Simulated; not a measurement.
**Au: what a guessed cell relaxes into**

Aim: relax a trial structure of Au and see where it ends.

Program: an electronic-structure code. Level of theory: DFT PBE, scalar-relativistic, plane waves, PAW. These are calculated values, not measurements.

### 1 The system as given

The structure is orthorhombic, space group Cmmm (No. 65). Conventional cell: a = 5.129 Å, b = 7.494 Å, c = 14.000 Å, α = 90.00°, β = 90.00°, γ = 90.00°. Au (site symmetry m2m) is surrounded by 1 Au at 2.24 Å.

As a file:

```cif
data_structure
_symmetry_space_group_name_H-M 'P 1'
_symmetry_Int_Tables_number 1
_cell_length_a 4.5406
_cell_length_b 4.5406
_cell_length_c 14.0000
_cell_angle_alpha 90.000
_cell_angle_beta 90.000
_cell_angle_gamma 111.226
_cell_volume 269.05
loop_
_atom_site_label
_atom_site_type_symbol
_atom_site_fract_x
_atom_site_fract_y
_atom_site_fract_z
_atom_site_occupancy
Au1 Au 0.35029 0.64971 0.50000 1
Au2 Au 0.64971 0.35029 0.50000 1
```

A structure generator made this guess: random sheet by layer group and Wyckoff sites. Lengths come from tabulated atomic sizes and are only a guess.

It is a sheet, periodic along a and b, with vacuum along c; volumes and pressures of the box carry no meaning, and space groups named for it are those of the box.

### 2 The guess as it stands, on a coarse mesh

Input file input.yaml:

```yaml
crystal:
  lattice:
    - [4.54057, 0.0, 0.0]
    - [-1.643921, 4.232529, 0.0]
    - [0.0, 0.0, 14.0]
  atoms:
    - { symbol: Au, position: [0.35029467, 0.64970533, 0.5] }
    - { symbol: Au, position: [0.64970533, 0.35029467, 0.5] }
  periodic: [true, true, false]
basis:
  ecutwfc: 420
kpoints:
  mp_grid: { grid: [4, 4, 1] }
hamiltonian:
  xc: pbe
scf:
  occupations: { method: gaussian, width: 0.1 }
  lower_state_search: "off"
output:
  forces: true
  stress: true
  eigenvalues: true
```

The run is started by

```sh
$ dft run input.yaml --threads 1 --pin off --max-ram 2560MiB --backend cpu --events-out ev --progress --plain --runs-dir out
```

Output, cut to the lines that bear on the results:

```text
[...]
SCF converged after 7 iterations
Free energy (F): -26295.549824 eV
[...]
E sigma→0 (E₀):  -26295.547845 eV
Entropy (-TS):   -0.003958 eV (-1.979 meV/atom)
Fermi energy:    -5.786444 eV
[...]
--- Forces (eV/Å), atoms counted from 1 ---
  atom   1  Au    -5.66362948     3.87606266     0.00000000
  atom   2  Au     5.66362948    -3.87606266     0.00000000
[...]
--- 2D stress c σ (N/m, compression-positive) ---
        6.328219      -6.319067       0.000000
       -6.319067       1.419547       0.000000
        0.000000       0.000000       0.000000
  P = ½ c Tr σ = 3.8739 N/m
--- Band table (eV; the first three rows and the last of 7) ---
  k-point 0: bands = ["-109.6799", "-109.6088", "-61.8507", "-61.0956", "-61.0658", "-61.0213", "-60.9161", "-60.8211", "-11.2214", "-9.6099", "-9.5350", "-9.3223", "-8.0486", "-7.9978", "-7.9267", "-7.7140", "-7.4673", "-6.9392", "-6.6537", "-3.0801", "-0.2059 (-0.2225°)", "0.2351", "0.3864"]
[...]
  ° read free of the cell's end (the report's vacuum.weakly_bound_levels)
```

Run time: 11 s. Hardware: 1 thread of Arm Neoverse N1, shared host; peak memory 0.5 GiB.

From the probe: largest force 6.86 eV/Å, gap on this mesh 0.23 eV. A cheap, loose relaxation comes first.

(Continued in part 2 of 4.)
